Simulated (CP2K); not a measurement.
# A workflow on GeNH3Cl (SMILES [NH2][GeH][Cl]), part 2 of 2

CP2K 2026.2.

### 4 The singlet cation: a structure relaxation at B3LYP-D2/TZVP-MOLOPT-PBE0-GTH (core potential, admm type typed, ngrids 4) (run 3)

Contents of molecule.pdb:

```
HETATM    1 N    MOL A   1       3.742   5.494   3.713  1.00  0.00           N
HETATM    2 Ge   MOL A   1       4.240   5.003   5.437  1.00  0.00          GE
HETATM    3 Cl   MOL A   1       5.424   3.178   5.156  1.00  0.00          CL
HETATM    4 H    MOL A   1       3.152   6.330   3.672  1.00  0.00           H
HETATM    5 H    MOL A   1       3.272   4.751   3.188  1.00  0.00           H
HETATM    6 H    MOL A   1       5.220   6.094   5.908  1.00  0.00           H
END
```

Contents of qs.inp:

```
&FORCE_EVAL
 METHOD QS
 &DFT
  BASIS_SET_FILE_NAME BASIS_MOLOPT_UZH
  BASIS_SET_FILE_NAME BASIS_ADMM_UZH
  POTENTIAL_FILE_NAME POTENTIAL_UZH
  CHARGE 1
  &QS
   METHOD GPW
   EPS_DEFAULT 1.0E-10
  &END QS
  &MGRID
   CUTOFF 350
   REL_CUTOFF 40
   NGRIDS 4
  &END MGRID
  &POISSON
   PERIODIC NONE
   POISSON_SOLVER MULTIPOLE
  &END POISSON
  &SCF
   SCF_GUESS ATOMIC
   EPS_SCF 1.0E-06
   MAX_SCF 80
   ADDED_MOS 5
   &DIAGONALIZATION
    ALGORITHM STANDARD
   &END DIAGONALIZATION
   &MIXING
    METHOD DIRECT_P_MIXING
    ALPHA 0.4
   &END MIXING
  &END SCF
  &XC
   &XC_FUNCTIONAL
    &HYB_GGA_XC_B3LYP
    &END HYB_GGA_XC_B3LYP
   &END XC_FUNCTIONAL
   &HF
    FRACTION 0.2
    &SCREENING
     EPS_SCHWARZ 1.0E-09
    &END SCREENING
    &MEMORY
     MAX_MEMORY 1750
    &END MEMORY
   &END HF
   &VDW_POTENTIAL
    POTENTIAL_TYPE PAIR_POTENTIAL
    &PAIR_POTENTIAL
     TYPE DFTD2
     REFERENCE_FUNCTIONAL B3LYP
     R_CUTOFF 15
    &END PAIR_POTENTIAL
   &END VDW_POTENTIAL
  &END XC
  &AUXILIARY_DENSITY_MATRIX_METHOD
   METHOD BASIS_PROJECTION
   ADMM_PURIFICATION_METHOD NONE
   EXCH_CORRECTION_FUNC NONE
  &END AUXILIARY_DENSITY_MATRIX_METHOD
  &PRINT
   &MOMENTS
    PERIODIC F
    REFERENCE COM
    MAX_MOMENT 1
   &END MOMENTS
   &MULLIKEN OFF
   &END MULLIKEN
   &HIRSHFELD OFF
   &END HIRSHFELD
  &END PRINT
 &END DFT
 &SUBSYS
  &CELL
   ABC 8.7 9.6 9.1
   PERIODIC NONE
  &END CELL
  &TOPOLOGY
   COORD_FILE_NAME molecule.pdb
   COORD_FILE_FORMAT PDB
   CONN_FILE_FORMAT OFF
   &CENTER_COORDINATES
   &END CENTER_COORDINATES
  &END TOPOLOGY
  &KIND N
   BASIS_SET ORB TZVP-MOLOPT-PBE0-GTH-q5
   BASIS_SET AUX_FIT admm-dzp-q5
   POTENTIAL GTH-PBE0-q5
  &END KIND
  &KIND Ge
   BASIS_SET ORB TZVP-MOLOPT-PBE0-GTH-q4
   BASIS_SET AUX_FIT admm-dzp-q4
   POTENTIAL GTH-PBE0-q4
  &END KIND
  &KIND Cl
   BASIS_SET ORB TZVP-MOLOPT-PBE0-GTH-q7
   BASIS_SET AUX_FIT admm-dzp-q7
   POTENTIAL GTH-PBE0-q7
  &END KIND
  &KIND H
   BASIS_SET ORB TZVP-MOLOPT-PBE0-GTH-q1
   BASIS_SET AUX_FIT admm-dzp-q1
   POTENTIAL GTH-PBE0-q1
  &END KIND
 &END SUBSYS
&END FORCE_EVAL

&MOTION
 &GEO_OPT
  OPTIMIZER LBFGS
  MAX_ITER 60
  MAX_FORCE 4.5E-04
  RMS_FORCE 3.0E-04
 &END GEO_OPT
 &PRINT
  &TRAJECTORY
   &EACH
    GEO_OPT 1
   &END EACH
  &END TRAJECTORY
  &FORCES ON
   &EACH
    GEO_OPT 1
   &END EACH
  &END FORCES
  &RESTART OFF
  &END RESTART
  &RESTART_HISTORY OFF
  &END RESTART_HISTORY
 &END PRINT
&END MOTION

&GLOBAL
 PROJECT qs
 RUN_TYPE GEO_OPT
 PRINT_LEVEL LOW
&END GLOBAL
```

Launch:

```sh
OMP_NUM_THREADS=2 cp2k.psmp -i qs.inp > qs.out 2>&1
```

Log:

```text
CP2K| version string:                                       CP2K version 2026.2
[...]
 GLOBAL| Method name                                                        CP2K
[...]
 GLOBAL| Run type                                                        GEO_OPT
[...]
                             - Atoms:                                          6
[...]
                             - Spherical basis functions:                     69
[...]
 Number of electrons:                                                         18
[...]
     1 P_Mix/Diag. 0.40E+00    1.7     2.47500787       -28.2305199851 -2.82E+01
[...]
  *** SCF run converged in    17 steps ***
[...]
 ENERGY| Total FORCE_EVAL ( QS ) energy [hartree]            -30.300178375339208
[...]
 OPT| Step number                                                              1
[...]
 OPT| Total energy [hartree]                                      -30.3189376615
[...]
 OPT| Step number                                                             19
[...]
 OPT| Total energy [hartree]                                      -30.3404477340
[...]
 OPT| Step number                                                             20
[...]
 OPT| Total energy [hartree]                                      -30.3404482367
[...]
 ***                    GEOMETRY OPTIMIZATION COMPLETED                      ***
[...]
     9 DIIS/Diag.  0.37E-06    0.8     0.00000058       -30.3404482367  1.04E-12
  *** SCF run converged in     9 steps ***
[...]
  Overlap energy of the core charge distribution:               0.00000167726728
  Self energy of the core charge distribution:                -70.99174848659916
  Core Hamiltonian energy:                                     18.09430676118309
  Hartree energy:                                              29.92107053047499
  Exchange-correlation energy:                                 -6.05225708953035
  Hartree-Fock Exchange energy:                                -1.30927406079571
  Dispersion energy:                                           -0.00254756869640
  Total energy:                                               -30.34044823669628
[...]
  Dipole moment [Debye]
    X= -0.1680964E+01 Y=  0.2996274E+01 Z= -0.1070190E+01  Total=      3.5984173
 ENERGY| Total FORCE_EVAL ( QS ) energy [hartree]            -30.340448236696275
[...]
```

It took 4.5 min on 2 threads of Intel Xeon Platinum 8488C (Sapphire Rapids), shared host; peak memory 1 GiB.

Step by step:

```csv
step,energy from the first frame kept (eV)
0,0.0000
1,-0.5105
2,-0.7560
3,-0.9178
4,-1.0517
5,-1.0814
6,-1.0909
7,-1.0930
8,-1.0935
9,-1.0943
10,-1.0946
11,-1.0947
12,-1.0950
13,-1.0952
14,-1.0954
15,-1.0955
16,-1.0956
17,-1.0957
18,-1.0957
19,-1.0958
20,-1.0958
```

After the run. Bond lengths: N1–Ge2 1.729 Å, Ge2–Cl3 2.056 Å, N1–H4 1.022 Å, N1–H5 1.022 Å, Ge2–H6 1.489 Å. Angles: N1–Ge2–Cl3 117.3°, N1–Ge2–H6 121.0°, Cl3–Ge2–H6 121.7°, Ge2–N1–H4 122.3°, Ge2–N1–H5 122.9°, H4–N1–H5 114.7°.

### 5 Energy and gradient at UB3LYP-D2/TZVP-MOLOPT-PBE0-GTH (core potential, admm type typed, ngrids 4) (run 4)

Contents of molecule.pdb:

```
HETATM    1 N    MOL A   1       3.615   5.478   3.830  1.00  0.00           N
HETATM    2 Ge   MOL A   1       4.714   5.114   5.115  1.00  0.00          GE
HETATM    3 Cl   MOL A   1       5.393   3.178   5.255  1.00  0.00          CL
HETATM    4 H    MOL A   1       3.239   6.417   3.681  1.00  0.00           H
HETATM    5 H    MOL A   1       3.302   4.780   3.153  1.00  0.00           H
HETATM    6 H    MOL A   1       5.143   6.164   6.079  1.00  0.00           H
END
```

Contents of calc.inp:

```
&GLOBAL
  PROJECT calc
  RUN_TYPE ENERGY_FORCE
  PRINT_LEVEL MEDIUM
&END GLOBAL
&FORCE_EVAL
  METHOD QS
  &DFT
    BASIS_SET_FILE_NAME BASIS_MOLOPT_UZH
    BASIS_SET_FILE_NAME BASIS_ADMM_UZH
    POTENTIAL_FILE_NAME POTENTIAL_UZH
    CHARGE 0
    MULTIPLICITY 2
    UKS T
    ! Quickstep
    &QS
      METHOD GPW
      EPS_DEFAULT 1.0E-10
    &END QS
    &MGRID
      CUTOFF 350
      REL_CUTOFF 40
      NGRIDS 4
    &END MGRID
    &POISSON
      PERIODIC NONE
      POISSON_SOLVER MULTIPOLE
    &END POISSON
    &SCF
      SCF_GUESS ATOMIC
      EPS_SCF 1.0E-06
      MAX_SCF 60
      ADDED_MOS 3
      &DIAGONALIZATION
        ALGORITHM STANDARD
      &END DIAGONALIZATION
      &MIXING
        METHOD DIRECT_P_MIXING
        ALPHA 0.4
      &END MIXING
    &END SCF
    &XC
      &XC_FUNCTIONAL
        &HYB_GGA_XC_B3LYP
        &END HYB_GGA_XC_B3LYP
      &END XC_FUNCTIONAL
      &HF
        FRACTION 0.2
        &SCREENING
          EPS_SCHWARZ 1.0E-09
          SCREEN_ON_INITIAL_P F
        &END SCREENING
        &INTERACTION_POTENTIAL
          POTENTIAL_TYPE COULOMB
        &END INTERACTION_POTENTIAL
        &MEMORY
          MAX_MEMORY 1750
        &END MEMORY
      &END HF
      &VDW_POTENTIAL
        POTENTIAL_TYPE PAIR_POTENTIAL
        &PAIR_POTENTIAL
          TYPE DFTD2
          REFERENCE_FUNCTIONAL B3LYP
          R_CUTOFF 15
        &END PAIR_POTENTIAL
      &END VDW_POTENTIAL
    &END XC
    &AUXILIARY_DENSITY_MATRIX_METHOD
      METHOD BASIS_PROJECTION
      ADMM_PURIFICATION_METHOD NONE
      EXCH_CORRECTION_FUNC NONE
    &END AUXILIARY_DENSITY_MATRIX_METHOD
    &PRINT
      &MOMENTS
        PERIODIC F
        REFERENCE COM
        MAX_MOMENT 1
      &END MOMENTS
      &MO ON
        ENERGIES T
        OCCUPATION_NUMBERS T
        NDIGITS 6
        &EACH
          QS_SCF 0
        &END EACH
        ADD_LAST NUMERIC
      &END MO
      &HIRSHFELD OFF
      &END HIRSHFELD
    &END PRINT
  &END DFT
  ! structure
  &SUBSYS
    ! box in angstrom
    &CELL
      ABC [angstrom] 8.6 9.6 9.3
      PERIODIC NONE
    &END CELL
    &TOPOLOGY
      COORD_FILE_NAME molecule.pdb
      COORD_FILE_FORMAT PDB
      CONN_FILE_FORMAT OFF
      &CENTER_COORDINATES
      &END CENTER_COORDINATES
    &END TOPOLOGY
    &KIND N
      BASIS_SET ORB TZVP-MOLOPT-PBE0-GTH-q5
      BASIS_SET AUX_FIT admm-dzp-q5
      POTENTIAL GTH-PBE0-q5
    &END KIND
    &KIND Ge
      BASIS_SET ORB TZVP-MOLOPT-PBE0-GTH-q4
      BASIS_SET AUX_FIT admm-dzp-q4
      POTENTIAL GTH-PBE0-q4
    &END KIND
    &KIND Cl
      BASIS_SET ORB TZVP-MOLOPT-PBE0-GTH-q7
      BASIS_SET AUX_FIT admm-dzp-q7
      POTENTIAL GTH-PBE0-q7
    &END KIND
    &KIND H
      BASIS_SET ORB TZVP-MOLOPT-PBE0-GTH-q1
      BASIS_SET AUX_FIT admm-dzp-q1
      POTENTIAL GTH-PBE0-q1
    &END KIND
  &END SUBSYS
  ! extra output
  &PRINT
    &FORCES ON
    &END FORCES
  &END PRINT
&END FORCE_EVAL
```

Launch:

```sh
OMP_NUM_THREADS=2 cp2k.psmp -i calc.inp -o calc.out
```

Log:

```text
CP2K| version string:                                       CP2K version 2026.2
[...]
 GLOBAL| Method name                                                        CP2K
[...]
 GLOBAL| Run type                                                   ENERGY_FORCE
[...]
 DFT| Spin unrestricted (spin-polarized) Kohn-Sham calculation               UKS
 DFT| Multiplicity                                                             2
[...]
 DFT| Charge                                                                   0
[...]
 FUNCTIONAL| HYB_GGA_XC_B3LYP:
[...]
 QS| Method:                                                                 GPW
[...]
 QS| Density cutoff [a.u.]:                                                175.0
[...]
 QS| Relative density cutoff [a.u.]:                                        20.0
[...]
                             - Atoms:                                          6
[...]
                             - Spherical basis functions:                     69
[...]
 Number of electrons:                                                         10
[...]
     1 P_Mix/Diag. 0.40E+00    2.2     1.19893998       -28.7683560776 -2.88E+01
[...]
    21 DIIS/Diag.  0.27E-06    1.5     0.00000077       -30.5549888569  1.50E-11
  *** SCF run converged in    21 steps ***
[...]
  Overlap energy of the core charge distribution:               0.00000167754476
  Self energy of the core charge distribution:                -70.99174848659916
  Core Hamiltonian energy:                                     18.49794414725039
  Hartree energy:                                              29.59806459872881
  Exchange-correlation energy:                                 -6.29139291132250
  Hartree-Fock Exchange energy:                                -1.36531101718575
  Dispersion energy:                                           -0.00254686532147
  Total energy:                                               -30.55498885690493
[...]
  Ideal and single determinant S**2 :                    0.750000       0.754320
[...]
  Dipole moment [Debye]
    X= -0.1249699E+01 Y=  0.1653737E+01 Z= -0.1003909E+01  Total=      2.3031340
  Decoupling Energy:                                               0.0000285837
 ENERGY| Total FORCE_EVAL ( QS ) energy [hartree]            -30.554988856897978
[...]
```

Wall time 37 s (2 threads of Intel Xeon Platinum 8488C (Sapphire Rapids), shared host); peak memory 1.1 GiB.

### 6 What came out

The summary covers parts 1 to 2.

| quantity | value |
| --- | --- |
| run 1, UB3LYP-D2/TZVP-MOLOPT-PBE0-GTH: total energy at the end | -30.61093 Eh |
| run 1, UB3LYP-D2/TZVP-MOLOPT-PBE0-GTH: dipole moment | 3.21 D |
| run 1, UB3LYP-D2/TZVP-MOLOPT-PBE0-GTH: dispersion energy | -7.21 kJ/mol |
| run 1, UB3LYP-D2/TZVP-MOLOPT-PBE0-GTH: ⟨S²⟩ | 0.754 |
| singlet cation, run 2: total energy | -30.30018 Eh |
| singlet cation, run 2: HOMO energy | -14.26 eV |
| singlet cation, run 2: LUMO energy | -10.82 eV |
| singlet cation, run 2: HOMO–LUMO gap | 3.43 eV |
| singlet cation, run 2: dispersion energy | -7.21 kJ/mol |
| singlet cation, run 2: largest force on an atom | 3.605 eV/Å |
| singlet cation, run 3: total energy at the end | -30.34045 Eh |
| singlet cation, run 3: dispersion energy | -6.69 kJ/mol |
| run 4, UB3LYP-D2/TZVP-MOLOPT-PBE0-GTH: total energy | -30.55499 Eh |
| run 4, UB3LYP-D2/TZVP-MOLOPT-PBE0-GTH: dipole moment | 2.30 D |
| run 4, UB3LYP-D2/TZVP-MOLOPT-PBE0-GTH: HOMO energy (highest over α and β) | -3.47 eV |
| run 4, UB3LYP-D2/TZVP-MOLOPT-PBE0-GTH: LUMO energy (lowest over α and β) | -1.25 eV |
| run 4, UB3LYP-D2/TZVP-MOLOPT-PBE0-GTH: dispersion energy | -6.69 kJ/mol |
| run 4, UB3LYP-D2/TZVP-MOLOPT-PBE0-GTH: largest force on an atom | 2.758 eV/Å |
| adiabatic ionisation energy (to the singlet cation, no zero-point term) | 7.360 eV |

What this shows: The adiabatic ionisation energy (to the singlet cation, no zero-point term) is 7.36 eV (710 kJ/mol). The largest force (run 4, UB3LYP-D2/TZVP-MOLOPT-PBE0-GTH) is 2.76 eV/Å: the shape isn't a stationary point for this species at this level. The optimisation (run 1, UB3LYP-D2/TZVP-MOLOPT-PBE0-GTH) took 12 steps and changed the energy by -0.022 eV. The optimisation (singlet cation, run 3) took 20 steps and changed the energy by -1.096 eV.
